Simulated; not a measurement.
# TaW2: a trial structure relaxed, part 2 of 3

Aim: relax TaW2 from this start, CaC2 type (I4/mmm, No. 139), and see where it ends.

DFT PBE, scalar-relativistic, plane waves, PAW. The steps go on from the part before.

## Step 3: Coarse relaxation

Contents of input.yaml:

```yaml
crystal:
  lattice:
    - [-1.9848137844, 1.9848137844, 3.2552987003]
    - [1.9848137844, -1.9848137844, 3.2552987003]
    - [1.9848137844, 1.9848137844, -3.2552987003]
  atoms:
    - { symbol: Ta, position: [0.0, 0.0, 0.0] }
    - { symbol: W, position: [0.593, 0.593, 0.0] }
    - { symbol: W, position: [0.407, 0.407, 0.0] }
basis:
  ecutwfc: 420
kpoints:
  mp_grid: { grid: [6, 6, 6] }
hamiltonian:
  xc: pbe
scf:
  occupations: { method: gaussian, width: 0.1 }
  lower_state_search: "off"
output:
  forces: true
  stress: true
  eigenvalues: true
relax:
  adjacent_minimum: "off"
  f_tol: 0.04
  max_steps: 70
  cell: { stress_tol: 0.4 }
```

Run with:

```bash
$ dft run input.yaml --threads 1 --pin off --max-ram 2560MiB --backend cpu --events-out ev --progress --plain --runs-dir out
```

The log of the run:

```text
Warning: RAYON_NUM_THREADS=1 ignored (pool sized by the plan → 1); use --threads N
Engine: dft, x86_64-unknown-linux-gnu
Pseudopotentials: kind: paw
Pseudopotential: Ta, paw, valence charge 13, recommended cutoff 420 eV (normal), Ta.paw
Pseudopotential: W, paw, valence charge 14, recommended cutoff 420 eV (normal), W.paw
Functional definition: PBE
  parameter kappa = 0.804
  parameter beta = 0.06672455060314922
  exchange = pbe_x(kappa = kappa, mu = beta*pi^2/3)
  correlation = pbe_c(beta = beta)
Crystal: 3 atoms, lattice volume = 51.297 Å³
Basis set: ecut = 420 eV, 1007 PW (Γ), exchange–correlation on 60×60×60 points (8 copies of the dense FFT grid, shifted against one another)
Bands: 25, of which v1, the nominal top of the filled ones, is band 21 counted from 1 (20 counted from 0)
Symmetry: 16 space group operations
Space group: I4/mmm (ITA 139), of the structure as read, at distance tolerance 3.7e-5 Å
k-points: 30 of 216
Non-local potential: Ta, projectors of the file, l = 0: 3, l = 1: 2, l = 2: 2, l = 3: 1
Non-local potential: W, projectors of the file, l = 0: 3, l = 1: 2, l = 2: 2, l = 3: 1
PAW form: soft (Blöchl's): semilocal exchange-correlation on the pseudo side does not see the compensation charge
PAW one-centre angular grid: Ta, 590 points (default); XC on 64 Gauss nodes
PAW one-centre angular grid: W, 590 points (default); XC on 64 Gauss nodes
Initial density: superposition of atomic densities (neutral atoms: chi_scale 0, normalization atom), corrected by the library's trained network
Initial wavefunctions: pseudopotential atomic-orbital guess
Functional: x = pbe(κ = 0.804, μ = 0.2195149727645171), c = pbe(β = 0.06672455060314922)
SCF iter   1: F=—  HF=-32908.640517 eV  |F-HF|=—  |Δ(HF+E_count)|=         —  Δρ=3.67e0  dr2=4.00e3  ethr=1.77e-3  ⟨swp⟩=39.5  Hψ=15577  notcnv=0  defer=1
preconditioner: auto → LDOS  [insulator: Δε(μ)=0.100 eV  Ē_g=13.150 eV  σ=0.100 eV  W_gap=0.51  n_scr=14 (ndim 8)  ℏωp=24.9 eV  f_vac=0.375  D(μ)=1.56/eV (n_scr^D=14)  ε∞_Penn≈4.6  β→1.0]
SCF iter   2: F=—  HF=-31380.456325 eV  |F-HF|=—  |Δ(HF+E_count)|=    1.53e3  Δρ=1.64e0  dr2=1.60e3  ethr=1.77e-3  ⟨swp⟩=24.9  Hψ=14725  notcnv=0  defer=74
SCF iter   3: F=—  HF=-30594.424345 eV  |F-HF|=—  |Δ(HF+E_count)|=    7.86e2  Δρ=3.21e-1  dr2=2.22e1  ethr=1.77e-3  ⟨swp⟩=12.6  Hψ=7323  notcnv=0  defer=10
SCF iter   4: F=—  HF=-30588.419681 eV  |F-HF|=—  |Δ(HF+E_count)|=    6.00e0  Δρ=3.92e-2  dr2=5.53e-1  ethr=1.77e-3  ⟨swp⟩=7.9  Hψ=2837  notcnv=0  defer=14
SCF iter   5: F=—  HF=-30588.315053 eV  |F-HF|=—  |Δ(HF+E_count)|=   1.05e-1  Δρ=9.61e-3  dr2=4.96e-2  ethr=1.35e-3  ⟨swp⟩=4.3  Hψ=1659  notcnv=0  defer=14
SCF iter   6: F=—  HF=-30588.310500 eV  |F-HF|=—  |Δ(HF+E_count)|=   4.55e-3  Δρ=3.94e-3  dr2=1.17e-2  ethr=1.21e-4  ⟨swp⟩=2.9  Hψ=1117  notcnv=0  defer=13
SCF iter   7: F=—  HF=-30588.307966 eV  |F-HF|=—  |Δ(HF+E_count)|=   2.53e-3  Δρ=9.50e-4  dr2=6.48e-4  ethr=2.86e-5  ⟨swp⟩=2.3  Hψ=1001  notcnv=0  defer=13
SCF iter   8: F=—  HF=-30588.307865 eV  |F-HF|=—  |Δ(HF+E_count)|=   1.01e-4  Δρ=2.09e-4  dr2=2.32e-5  ethr=1.58e-6  ⟨swp⟩=3.0  Hψ=1180  notcnv=0  defer=13
SCF iter   9: F=—  HF=-30588.307850 eV  |F-HF|=—  |Δ(HF+E_count)|=   1.49e-5  Δρ=5.07e-5  dr2=1.03e-6  ethr=5.66e-8  ⟨swp⟩=3.1  Hψ=1536  notcnv=0  defer=12
SCF iter  10: F=-30588.307850 eV  HF=-30588.307850 eV  |F-HF|=2.60e-8  |Δ(HF+E_count)|=   1.73e-7  Δρ=8.44e-6  dr2=4.49e-8  ethr=2.44e-10  ⟨swp⟩=15.0  Hψ=5547  notcnv=0
SCF 1 converged in 10 iterations: F = -30588.307850 eV  dr2 = 4.49e-8
relax step   1: F+E_penalty+E_count = -30588.30784991 eV  Δ(F+E_penalty+E_count) = +0.000e0 eV  max|allowed force component| = 5.233e2 eV/Å  Δτ_max = 0.0000 Å  P = +691.622 GPa  Ω = 51.297 Å³  (10 SCF iters, dr2 threshold 1.00e-7 eV, accepted)
Crystal: 3 atoms, lattice volume = 52.231 Å³
Basis set: ecut = 420 eV, 1015 PW (Γ), exchange–correlation on 60×60×60 points (8 copies of the dense FFT grid, shifted against one another)
Initial density: handed on by an earlier stage of this run
Initial wavefunctions: those handed on with the density
SCF iter   1: F=—  HF=-30686.641082 eV  |F-HF|=—  |Δ(HF+E_count)|=         —  Δρ=1.07e-1  dr2=1.15e1  ethr=3.10e-3  ⟨swp⟩=7.5  Hψ=3542  notcnv=0
preconditioner: auto → Kerker (q_TF=auto, 2.620 Å⁻¹)  [metal: Δε(μ)=0.073 eV  Ē_g=5.453 eV  σ=0.100 eV  W_gap=0.36  n_scr=14 (ndim 8)  ℏωp=21.2 eV  f_vac=0.000  D(μ)=3.64/eV (n_scr^D=34)]
SCF iter   2: F=—  HF=-30685.002712 eV  |F-HF|=—  |Δ(HF+E_count)|=    1.64e0  Δρ=6.03e-2  dr2=3.78e0  ethr=3.10e-3  ⟨swp⟩=2.6  Hψ=1762  notcnv=0  defer=7
preconditioner: auto → none  [insulator: Δε(μ)=0.110 eV  Ē_g=5.511 eV  σ=0.100 eV  W_gap=0.52  n_scr=14 (ndim 8)  ℏωp=21.2 eV  f_vac=0.000  D(μ)=2.42/eV (n_scr^D=14)  ε∞_Penn≈15.8]
SCF iter   3: F=—  HF=-30684.187506 eV  |F-HF|=—  |Δ(HF+E_count)|=   8.15e-1  Δρ=5.54e-3  dr2=1.69e-2  ethr=3.10e-3  ⟨swp⟩=3.2  Hψ=1642  notcnv=0  defer=7
SCF iter   4: F=—  HF=-30684.186288 eV  |F-HF|=—  |Δ(HF+E_count)|=   1.22e-3  Δρ=1.49e-3  dr2=1.92e-3  ethr=4.11e-5  ⟨swp⟩=2.3  Hψ=1618  notcnv=0  defer=5
SCF iter   5: F=—  HF=-30684.185824 eV  |F-HF|=—  |Δ(HF+E_count)|=   4.64e-4  Δρ=3.88e-4  dr2=1.27e-4  ethr=4.67e-6  ⟨swp⟩=2.0  Hψ=992  notcnv=0  defer=5
SCF iter   6: F=—  HF=-30684.185794 eV  |F-HF|=—  |Δ(HF+E_count)|=   2.97e-5  Δρ=1.21e-4  dr2=9.40e-6  ethr=3.11e-7  ⟨swp⟩=2.0  Hψ=1247  notcnv=0  defer=5
SCF iter   7: F=-30684.185791 eV  HF=-30684.185791 eV  |F-HF|=6.11e-8  |Δ(HF+E_count)|=   2.84e-6  Δρ=1.90e-5  dr2=1.48e-7  ethr=7.32e-10  ⟨swp⟩=6.2  Hψ=4205  notcnv=0
SCF 2 converged in 7 iterations: F = -30684.185791 eV  dr2 = 1.48e-7
relax step   2: F+E_penalty+E_count = -30684.18579117 eV  Δ(F+E_penalty+E_count) = -9.588e1 eV  max|allowed force component| = 6.739e1 eV/Å  Δτ_max = 0.1950 Å  P = +136.615 GPa  Ω = 52.231 Å³  energy of the carried Pulay correction = -5.346e-3 eV  (7 SCF iters, dr2 threshold 3.00e-7 eV, accepted)
Crystal: 3 atoms, lattice volume = 54.400 Å³
Basis set: ecut = 420 eV, 1079 PW (Γ), exchange–correlation on 60×60×60 points (8 copies of the dense FFT grid, shifted against one another)
iter 1 solved again at ethr=5.51e-4 eV; its pass at ethr=3.10e-3 eV (dr2=2.26e-1 eV) is discarded
SCF iter   1: F=—  HF=-30689.461827 eV  |F-HF|=—  |Δ(HF+E_count)|=         —  Δρ=1.54e-2  dr2=2.28e-1  ethr=5.51e-4  ⟨swp⟩=1.0  Hψ=4123  notcnv=0
preconditioner: auto → Kerker (q_TF=auto, 2.603 Å⁻¹)  [metal: Δε(μ)=0.030 eV  Ē_g=5.269 eV  σ=0.100 eV  W_gap=0.16  n_scr=14 (ndim 8)  ℏωp=20.8 eV  f_vac=0.000  D(μ)=2.62/eV (n_scr^D=22)]
SCF iter   2: F=—  HF=-30689.415242 eV  |F-HF|=—  |Δ(HF+E_count)|=   4.66e-2  Δρ=6.84e-3  dr2=3.22e-2  ethr=5.51e-4  ⟨swp⟩=2.0  Hψ=1058  notcnv=0
SCF iter   3: F=—  HF=-30689.405124 eV  |F-HF|=—  |Δ(HF+E_count)|=   1.01e-2  Δρ=2.33e-3  dr2=3.85e-3  ethr=7.85e-5  ⟨swp⟩=2.3  Hψ=1121  notcnv=0
SCF iter   4: F=—  HF=-30689.403854 eV  |F-HF|=—  |Δ(HF+E_count)|=   1.27e-3  Δρ=5.50e-4  dr2=1.88e-4  ethr=9.38e-6  ⟨swp⟩=2.0  Hψ=1016  notcnv=0
SCF iter   5: F=—  HF=-30689.403822 eV  |F-HF|=—  |Δ(HF+E_count)|=   3.21e-5  Δρ=1.19e-4  dr2=6.56e-6  ethr=4.58e-7  ⟨swp⟩=2.7  Hψ=1196  notcnv=0
SCF iter   6: F=-30689.403822 eV  HF=-30689.403822 eV  |F-HF|=4.00e-9  |Δ(HF+E_count)|=   1.14e-7  Δρ=1.90e-5  dr2=1.51e-7  ethr=7.32e-10  ⟨swp⟩=5.0  Hψ=3621  notcnv=0
SCF 3 converged in 6 iterations: F = -30689.403822 eV  dr2 = 1.51e-7
relax step   3: F+E_penalty+E_count = -30689.40382182 eV  Δ(F+E_penalty+E_count) = -5.218e0 eV  max|allowed force component| = 4.448e1 eV/Å  Δτ_max = 0.0087 Å  P = +85.181 GPa  Ω = 54.400 Å³  energy of the carried Pulay correction = -1.740e-2 eV  (6 SCF iters, dr2 threshold 3.00e-7 eV, accepted)
[... from here on, the SCF cycles and remarks between the steps are left out ...]
relax step   4: F+E_penalty+E_count = -30694.66372834 eV  Δ(F+E_penalty+E_count) = -5.260e0 eV  max|allowed force component| = 2.184e1 eV/Å  Δτ_max = 0.0343 Å  P = +39.134 GPa  Ω = 55.896 Å³  energy of the carried Pulay correction = -2.543e-2 eV  (6 SCF iters, dr2 threshold 3.00e-7 eV, accepted)
relax step   5: F+E_penalty+E_count = -30697.61873219 eV  Δ(F+E_penalty+E_count) = -2.955e0 eV  max|allowed force component| = 1.062e1 eV/Å  Δτ_max = 0.0389 Å  P = +20.645 GPa  Ω = 54.435 Å³  energy of the carried Pulay correction = -1.759e-2 eV  (7 SCF iters, dr2 threshold 3.00e-7 eV, accepted)
relax step   6: F+E_penalty+E_count = -30698.87317350 eV  Δ(F+E_penalty+E_count) = -1.254e0 eV  max|allowed force component| = 3.966e0 eV/Å  Δτ_max = 0.0745 Å  P = -4.311 GPa  Ω = 58.238 Å³  energy of the carried Pulay correction = -3.756e-2 eV  (7 SCF iters, dr2 threshold 3.00e-7 eV, accepted)
relax step   7: F+E_penalty+E_count = -30700.03323435 eV  Δ(F+E_penalty+E_count) = -1.160e0 eV  max|allowed force component| = 2.520e0 eV/Å  Δτ_max = 0.0484 Å  P = +0.059 GPa  Ω = 53.880 Å³  energy of the carried Pulay correction = -1.455e-2 eV  (6 SCF iters, dr2 threshold 3.00e-7 eV, accepted)
relax step   8: F+E_penalty+E_count = -30700.64122799 eV  Δ(F+E_penalty+E_count) = -6.080e-1 eV  max|allowed force component| = 7.855e-1 eV/Å  Δτ_max = 0.0639 Å  P = +11.259 GPa  Ω = 49.975 Å³  energy of the carried Pulay correction = +7.736e-3 eV  (6 SCF iters, dr2 threshold 3.00e-7 eV, accepted)
relax step   9: F+E_penalty+E_count = -30701.05830316 eV  Δ(F+E_penalty+E_count) = -4.171e-1 eV  max|allowed force component| = 3.638e-1 eV/Å  Δτ_max = 0.0188 Å  P = +5.835 GPa  Ω = 50.078 Å³  energy of the carried Pulay correction = +7.122e-3 eV  (6 SCF iters, dr2 threshold 3.00e-7 eV, accepted)
relax step  10: F+E_penalty+E_count = -30701.50511736 eV  Δ(F+E_penalty+E_count) = -4.468e-1 eV  max|allowed force component| = 4.911e-1 eV/Å  Δτ_max = 0.0203 Å  P = +8.740 GPa  Ω = 48.682 Å³  energy of the carried Pulay correction = +1.550e-2 eV  (6 SCF iters, dr2 threshold 3.00e-7 eV, accepted)
relax step  11: F+E_penalty+E_count = -30701.67424216 eV  Δ(F+E_penalty+E_count) = -1.691e-1 eV  max|allowed force component| = 1.558e-1 eV/Å  Δτ_max = 0.0113 Å  P = +10.782 GPa  Ω = 47.512 Å³  energy of the carried Pulay correction = +2.270e-2 eV  (6 SCF iters, dr2 threshold 3.00e-7 eV, accepted)
relax step  12: F+E_penalty+E_count = -30701.70972203 eV  Δ(F+E_penalty+E_count) = -3.548e-2 eV  max|allowed force component| = 2.949e-1 eV/Å  Δτ_max = 0.0028 Å  P = -1.185 GPa  Ω = 49.298 Å³  energy of the carried Pulay correction = +1.177e-2 eV  (6 SCF iters, dr2 threshold 3.00e-7 eV, accepted)
relax step  13: F+E_penalty+E_count = -30701.71554700 eV  Δ(F+E_penalty+E_count) = -5.825e-3 eV  max|allowed force component| = 1.518e-2 eV/Å  Δτ_max = 0.0072 Å  P = -0.123 GPa  Ω = 49.079 Å³  energy of the carried Pulay correction = +1.309e-2 eV  (6 SCF iters, dr2 threshold 3.00e-7 eV, accepted)
relax step  14: F+E_penalty+E_count = -30702.06888235 eV  Δ(F+E_penalty+E_count) = -3.533e-1 eV  max|allowed force component| = 3.555e-2 eV/Å  Δτ_max = 0.0000 Å  P = +6.688 GPa  Ω = 49.079 Å³  stress off target by 2.04e1 GPa  SCF on the basis re-selected at this cell (its energy is not comparable with the rows above)  (6 SCF iters)
relax step  15: F+E_penalty+E_count = -30702.20559065 eV  Δ(F+E_penalty+E_count) = -1.367e-1 eV  max|allowed force component| = 1.014e-1 eV/Å  Δτ_max = 0.0016 Å  P = +3.866 GPa  Ω = 49.485 Å³  energy of the carried Pulay correction = -1.841e-4 eV  (6 SCF iters, dr2 threshold 3.00e-7 eV, accepted)
relax step  16: F+E_penalty+E_count = -30702.23224807 eV  Δ(F+E_penalty+E_count) = -2.666e-2 eV  max|allowed force component| = 3.913e-2 eV/Å  Δτ_max = 0.0069 Å  P = -1.804 GPa  Ω = 50.516 Å³  energy of the carried Pulay correction = -6.318e-4 eV  (6 SCF iters, dr2 threshold 3.00e-7 eV, accepted)
relax step  17: F+E_penalty+E_count = -30702.23575752 eV  Δ(F+E_penalty+E_count) = -3.509e-3 eV  max|allowed force component| = 1.094e-2 eV/Å  Δτ_max = 0.0020 Å  P = +0.178 GPa  Ω = 50.135 Å³  energy of the carried Pulay correction = -4.683e-4 eV  (6 SCF iters, dr2 threshold 3.00e-7 eV, accepted)
iter 1 solved again at ethr=1.67e-8 eV; its pass at ethr=3.10e-3 eV (dr2=6.84e-6 eV) is discarded
SCF iter   1: F=—  HF=-30702.236386 eV  |F-HF|=—  |Δ(HF+E_count)|=         —  Δρ=3.05e-4  dr2=2.00e-6  ethr=1.67e-8  ⟨swp⟩=3.6  Hψ=5340  notcnv=0
preconditioner: auto → Kerker (q_TF=auto, 2.638 Å⁻¹)  [metal: Δε(μ)=0.074 eV  Ē_g=4.975 eV  σ=0.100 eV  W_gap=0.38  n_scr=12 (ndim 8)  ℏωp=21.6 eV  f_vac=0.000  D(μ)=1.59/eV (n_scr^D=10)]
SCF iter   2: F=—  HF=-30702.236426 eV  |F-HF|=—  |Δ(HF+E_count)|=   4.01e-5  Δρ=1.57e-4  dr2=5.37e-7  ethr=4.87e-9  ⟨swp⟩=1.0  Hψ=750  notcnv=0
SCF iter   3: F=—  HF=-30702.236441 eV  |F-HF|=—  |Δ(HF+E_count)|=   1.48e-5  Δρ=3.56e-6  dr2=1.96e-9  ethr=1.31e-9  ⟨swp⟩=2.5  Hψ=1240  notcnv=0
iter 4 did not close the SCF: its close was put off for the readings that it lacked (scf_convergence_deferred on its scf_iter line)
SCF iter   4: F=-30702.236441 eV  HF=-30702.236441 eV  |F-HF|=1.46e-11  |Δ(HF+E_count)|=   1.33e-9  Δρ=3.05e-7  dr2=2.00e-11  ethr=4.77e-12  ⟨swp⟩=2.1  Hψ=1205  notcnv=0
iter 5 did not close the SCF: its close was put off for the readings that it lacked (scf_convergence_deferred on its scf_iter line)
SCF iter   5: F=-30702.236441 eV  HF=-30702.236441 eV  |F-HF|=3.64e-12  |Δ(HF+E_count)|=  2.18e-11  Δρ=6.01e-8  dr2=1.11e-12  ethr=1.00e-12  ⟨swp⟩=1.0  Hψ=750  notcnv=0
iter 6 did not close the SCF: its close was put off for the readings that it lacked (scf_convergence_deferred on its scf_iter line)
SCF iter   6: F=-30702.236441 eV  HF=-30702.236441 eV  |F-HF|=0.00e0  |Δ(HF+E_count)|=    0.00e0  Δρ=1.05e-8  dr2=4.38e-14  ethr=1.00e-12  ⟨swp⟩=1.0  Hψ=750  notcnv=0
iter 7 did not close the SCF: its close was put off for the readings that it lacked (scf_convergence_deferred on its scf_iter line)
SCF iter   7: F=-30702.236441 eV  HF=-30702.236441 eV  |F-HF|=0.00e0  |Δ(HF+E_count)|=  3.64e-12  Δρ=1.94e-9  dr2=2.52e-15  ethr=1.00e-12  ⟨swp⟩=1.0  Hψ=750  notcnv=0
SCF iter   8: F=-30702.236441 eV  HF=-30702.236441 eV  |F-HF|=3.64e-12  |Δ(HF+E_count)|=  1.09e-11  Δρ=3.96e-10  dr2=5.49e-17  ethr=1.00e-12  ⟨swp⟩=1.0  Hψ=1620  notcnv=0
SCF 18 converged in 8 iterations: F = -30702.236441 eV  dr2 = 5.49e-17
relax step  18: F+E_penalty+E_count = -30702.23644091 eV  Δ(F+E_penalty+E_count) = -6.834e-4 eV  max|allowed force component| = 1.093e-2 eV/Å  Δτ_max = 0.0000 Å  P = +0.178 GPa  Ω = 50.135 Å³  stress off target by 1.99e-1 GPa  SCF on the basis re-selected at this cell (its energy is not comparable with the rows above)  (8 SCF iters)
basis re-selected at this cell: Δ(F+E_penalty+E_count) = -6.834e-4 eV, ΔP = +0.000 GPa vs the last step (what re-selecting the basis moved, of the pressure what is left beyond the Pulay correction that the steps carried, after the strain that the cell walked since its last selection, with what the two solves' SCF thresholds leave and, on support functions, any second-order correction that the steps lacked; it is no measure of the basis error at this ecutwfc). This SCF's stress stands 1.99e-1 GPa from its target on what of the cell is left free (relax.cell.stress_tol is 4.00e-1 GPa) and its largest allowed force component is 1.09e-2 eV/Å (relax.f_tol is 4.00e-2 eV/Å): within both
SCF converged after 8 iterations
Free energy (F): -30702.236441 eV
Harris-Foulkes:  -30702.236441 eV  (|F-HF|=3.64e-12)
Internal energy: -30702.228478 eV  (E = F + TS)
E sigma→0 (E₀):  -30702.232459 eV
Entropy (-TS):   -0.007963 eV (-2.654 meV/atom)
Fermi energy:    20.687204 eV
--- Per-component energies (eV) ---
  E_band       = -279.987245
  E_kinetic    = 1264.892184
  E_local      = -1787.403047  (includes V_loc(G=0)·N_el)
  E_nonlocal   = 16.206322
  E_hartree    = 635.400353
  E_xc         = -752.139106
  E_vxc        = -681.393061  (∫ρ·V_xc dr)
  E_paw        = -25521.710212  (= ΣΔE_a)
  E_vpaw       = -363.090372  (= ΣTr[D̂ρ^β])
  E_aug_tail   = 0.000024  (compensation charges beyond the density's cutoff)
  E_ewald      = -4557.474995
  E_smearing   = -0.007963  (= −TS)
  E_closure    = 0.000000  (closes the sum)
  Σ components = -30702.236441   (vs F -30702.236441, Δ=0.00e0)
--- Forces (eV/Å), atoms counted from 1 ---
  atom   1  Ta    -0.00000000     0.00000000     0.00000000
  atom   2  W      0.00000000    -0.00000000    -0.01093181
  atom   3  W      0.00000000    -0.00000000     0.01093181
  max |Σ_I F_I| component: 1.21e-17 eV/Å
--- Stress (GPa, compression-positive) ---
        0.167294      -0.000000       0.000000
       -0.000000       0.167294       0.000000
        0.000000       0.000000       0.199428
  P = ⅓ Tr σ = 0.1780 GPa (1.780 kbar)
--- Band table (eV; the first three rows and the last of 30) ---
  k-point 0: bands = ["-52.7654", "-52.6502", "-46.5379", "-17.2240", "-17.1143", "-17.1143", "-16.7858", "-16.6847", "-16.6847", "-13.0953", "-12.9402", "-12.9402", "12.0041", "16.9286", "17.0304", "17.1902", "17.6151", "20.3315", "20.3373", "20.3373", "22.1868", "22.1868", "22.8456", "22.8456", "23.8099"]
  k-point 1: bands = ["-52.7477", "-52.6607", "-46.5329", "-17.2670", "-17.1808", "-17.1561", "-16.7621", "-16.7093", "-16.6881", "-13.0827", "-13.0088", "-12.9962", "13.2062", "17.4445", "17.4846", "17.6088", "17.9990", "19.5240", "19.5246", "19.7039", "20.2468", "21.7158", "22.9342", "23.1335", "23.3387"]
  k-point 2: bands = ["-52.7123", "-52.6817", "-46.5224", "-17.3313", "-17.3119", "-17.0640", "-16.9534", "-16.7599", "-16.6620", "-13.1119", "-13.1042", "-13.0775", "15.2055", "17.2708", "17.3376", "18.4830", "18.7629", "18.9101", "18.9836", "18.9900", "20.0532", "23.5430", "23.8978", "23.9693", "24.2004"]
  k-point 29: bands = ["-52.7622", "-52.6533", "-46.5382", "-17.1582", "-17.1355", "-17.1355", "-16.8274", "-16.6612", "-16.6612", "-13.1358", "-12.9409", "-12.9409", "14.1670", "14.4786", "15.8978", "15.9142", "20.2096", "20.2096", "20.6526", "20.6526", "20.7460", "21.0414", "21.0516", "22.1505", "24.3256"]
--- Relaxed structure (16 steps of the walk, 16 accepted, 2 SCFs on fresh bases) ---
  F+E_penalty+E_count = -30702.23644091 eV   max|allowed force component| = 1.093e-2 eV/Å   (the final SCF, on the basis selected at the relaxed cell)
  cell:  # Å, volume = 50.1347 Å³
    - [-1.6097605764372955, 1.6097605764372955, 4.836770961595543]
    - [1.6097605764372955, -1.6097605764372955, 4.836770961595543]
    - [1.6097605764372955, 1.6097605764372955, -4.836770961595543]
  atoms:
    - { symbol: Ta, position: [-1.0546825946328764e-18, -1.0546825946328762e-18, 1.6674436602603448e-34] }
    - { symbol: W, position: [0.670141489795027, 0.670141489795027, -3.0981355774926523e-34] }
    - { symbol: W, position: [0.329858510204973, 0.329858510204973, -1.7758065941783214e-34] }
```

It took 72 s on 1 thread of Intel Xeon Platinum 8259CL at 2.50GHz (Skylake/Cascade Lake), shared host; peak memory 0.45 GiB.

The steps of the relaxation:

| step | energy from step 1 (eV/cell) | largest force component (eV/Å) | pressure (GPa) | volume (Å³) |
| --- | --- | --- | --- | --- |
| 1 | 0.0000 | 523.3395 | 691.62 | 51.30 |
| 2 | -95.8779 | 67.3906 | 136.61 | 52.23 |
| 3 | -101.0960 | 44.4786 | 85.18 | 54.40 |
| 4 | -106.3559 | 21.8448 | 39.13 | 55.90 |
| 5 | -109.3109 | 10.6197 | 20.65 | 54.44 |
| 6 | -110.5653 | 3.9659 | -4.31 | 58.24 |
| 7 | -111.7254 | 2.5204 | 0.06 | 53.88 |
| 8 | -112.3334 | 0.7855 | 11.26 | 49.97 |
| 9 | -112.7505 | 0.3638 | 5.84 | 50.08 |
| 10 | -113.1973 | 0.4911 | 8.74 | 48.68 |
| 11 | -113.3664 | 0.1558 | 10.78 | 47.51 |
| 12 | -113.4019 | 0.2949 | -1.18 | 49.30 |
| 13 | -113.4077 | 0.0152 | -0.12 | 49.08 |
| 14 | -113.7610 | 0.0355 | 6.69 | 49.08 |
| 15 | -113.8977 | 0.1014 | 3.87 | 49.49 |
| 16 | -113.9244 | 0.0391 | -1.80 | 50.52 |
| 17 | -113.9279 | 0.0109 | 0.18 | 50.13 |
| 18 | -113.9286 | 0.0109 | 0.18 | 50.13 |

Step 1 is the start. Steps 14, 18 each repeat the geometry before them on a plane-wave basis chosen anew, so the energy can jump there without any move.

Lengths and angles in the start's conventional setting:

|  | before | after | change |
| --- | --- | --- | --- |
| a (Å) | 3.970 | 3.220 | -18.9 % |
| b (Å) | 3.970 | 3.220 | -18.9 % |
| c (Å) | 6.511 | 9.674 | +48.6 % |
| volume (Å³/atom) | 17.10 | 16.71 | -2.3 % |
| shortest distance (Å) | 1.211 | 2.751 | +127.2 % |
| space group (0.01 Å) | I4/mmm | I4/mmm | same |

The run keeps the 16 symmetry operations of the start, so it could not have lowered the symmetry.

(Continued in part 3 of 3.)
